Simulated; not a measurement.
**C2H7Al2F: vertical energies of changing the electron count, by script**

What does it cost to change the electron count of C2H7Al2F? The task is vertical energies of changing the electron count, for C2H7Al2F.

Program: an electronic-structure code, driven from Python. Level of theory: r2SCAN/def2-SVPD. These are calculated values, not measurements.

## 1. Starting point

Bond lengths: C1–C2 1.534 Å, C2–F3 1.356 Å, C2–Al4 1.999 Å, Al4–Al5 2.457 Å, C1–H6 1.150 Å, C1–H7 1.062 Å, C1–H8 1.100 Å, C2–H9 1.107 Å, Al4–H10 1.612 Å, Al5–H11 1.624 Å, Al5–H12 1.563 Å. Angles (14 of 18 angles, heavy atoms first): C1–C2–F3 108.8°, C1–C2–Al4 111.1°, F3–C2–Al4 106.8°, C2–Al4–Al5 121.4°, C1–C2–H9 110.7°, F3–C2–H9 107.2°, Al4–C2–H9 112.1°, C2–C1–H6 106.7°, C2–C1–H7 112.9°, C2–C1–H8 106.9°, C2–Al4–H10 117.8°, Al5–Al4–H10 120.3°, Al4–Al5–H11 118.1°, Al4–Al5–H12 121.8°.

The script holds or builds the structure itself.

## 2. The code

ip_c2h7al2f.py

```python
"""Vertical ionisation energy and electron affinity of C2H7Al2F."""

import dft as az


def total_energy(molecule, charge=0, unpaired=0):
    calc = molecule.calculation().basis(gaussian="def2-SVPD").functional("r2scan")
    if charge:
        calc = calc.charge(charge)
    if unpaired:
        calc = calc.spin("collinear", total=unpaired)
    report = calc.run().report
    if report["published_state_doubts"]:
        print("  doubts:", report["published_state_doubts"])
    return report["free_energy_ev"]

GEOMETRY = """
C    -0.73320    0.65630    1.40300
C    -0.27020    1.28640    0.08340
F     0.95460    1.83850    0.26970
Al   -0.06850   -0.09910   -1.34380
Al    1.29150   -2.11390   -0.98840
H    -0.84530    1.51620    2.15810
H    -0.06680   -0.08830    1.76130
H    -1.75630    0.28630    1.23970
H    -0.95430    2.10190   -0.22160
H    -0.97610    0.04760   -2.66810
H     2.09340   -2.25580    0.41620
H     1.40810   -3.23130   -2.07540
"""

molecule = az.Crystal.molecule()
for line in GEOMETRY.strip().splitlines():
    symbol, *xyz = line.split()
    molecule = molecule.atom(symbol, [float(v) for v in xyz])

# total-energy differences at one geometry
parent = total_energy(molecule, 0, 0)
cation = total_energy(molecule, 1, 1)
print(f"E(N)   = {parent:.5f} eV")
print(f"E(N-1) = {cation:.5f} eV  (1 unpaired)")
print(f"vertical ionisation energy {cation - parent:.3f} eV")
anion = total_energy(molecule, -1, 1)
print(f"E(N+1) = {anion:.5f} eV  (1 unpaired)")
print(f"vertical electron affinity {parent - anion:.3f} eV" + ("" if anion < parent else " (unbound in this basis)"))
print(f"fundamental gap IP - EA = {cation + anion - 2 * parent:.3f} eV")
```

## 3. The calls as engine input

The package turns the script's settings into the engine's input (first run):

```yaml
crystal:
  periodic: [false, false, false]
  atoms:
    - { symbol: C, position_ang: [-0.7332, 0.6563, 1.403] }
    - { symbol: C, position_ang: [-0.2702, 1.2864, 0.0834] }
    - { symbol: F, position_ang: [0.9546, 1.8385, 0.2697] }
    - { symbol: Al, position_ang: [-0.0685, -0.0991, -1.3438] }
    - { symbol: Al, position_ang: [1.2915, -2.1139, -0.9884] }
    - { symbol: H, position_ang: [-0.8453, 1.5162, 2.1581] }
    - { symbol: H, position_ang: [-0.0668, -0.0883, 1.7613] }
    - { symbol: H, position_ang: [-1.7563, 0.2863, 1.2397] }
    - { symbol: H, position_ang: [-0.9543, 2.1019, -0.2216] }
    - { symbol: H, position_ang: [-0.9761, 0.0476, -2.6681] }
    - { symbol: H, position_ang: [2.0934, -2.2558, 0.4162] }
    - { symbol: H, position_ang: [1.4081, -3.2313, -2.0754] }
basis:
  gaussian:
    orbitals: def2-SVPD
hamiltonian:
  xc: r2scan
```

## 4. Running it

Command:

```console
python ip_c2h7al2f.py
```

Log:

```text
E(N)   = -18085.56224 eV
E(N-1) = -18077.15012 eV  (1 unpaired)
vertical ionisation energy 8.412 eV
E(N+1) = -18087.15250 eV  (1 unpaired)
vertical electron affinity 1.590 eV
fundamental gap IP - EA = 6.822 eV
```

Run time: 2.3 min. Hardware: 1 thread of Arm Neoverse V1, shared host; peak memory 0.59 GiB.

## 5. What changed from run to run

The engine's inputs for the other runs:

Run 2, against run 1:

```diff
@@ -20,0 +21,4 @@
+magnetization:
+  spin_polarized: true
+  initial_magnetization: 1.0
+total_charge: 1.0
```

Run 3, against run 1:

```diff
@@ -20,0 +21,4 @@
+magnetization:
+  spin_polarized: true
+  initial_magnetization: 1.0
+total_charge: -1.0
```

Lines on the test bed's own set-up are left out of the output.

## 6. Run by run

The 3 runs, in the order started:

| run | system | unpaired or total moment | energy (eV) | <S²> | SCF cycles | CPU time (s) |
| --- | --- | --- | --- | --- | --- | --- |
| 1 | C2H7Al2F | not set | -18085.5622 | 0.00 | 17 | 13 |
| 2 | C2H7Al2F, charge +1 | 1 | -18077.1501 | 0.76 | 45 | 98 |
| 3 | C2H7Al2F, charge -1 | 1 | -18087.1525 | 0.76 | 18 | 26 |

Totals carry meaning only in balanced differences at one level of theory.

## 7. What came out

| quantity | value |
| --- | --- |
| vertical ionisation energy | 8.412 eV |
| vertical electron affinity | 1.590 eV |
| runs compared | 3 |

**Reading.** The ionisation energy is a difference of two total energies at the neutral geometry. The anion lies below the neutral molecule at this geometry. At this unrelaxed geometry removing an electron costs 8.41 eV and adding one releases 1.59 eV. The geometry is a force-field or estimated start, not a minimum of this method, and the basis set is short of its limit. All parts are taken at fixed geometry, without zero-point energy. At an unrelaxed start these energies can be a whole eV from those at the minimum, and a small affinity can change sign.
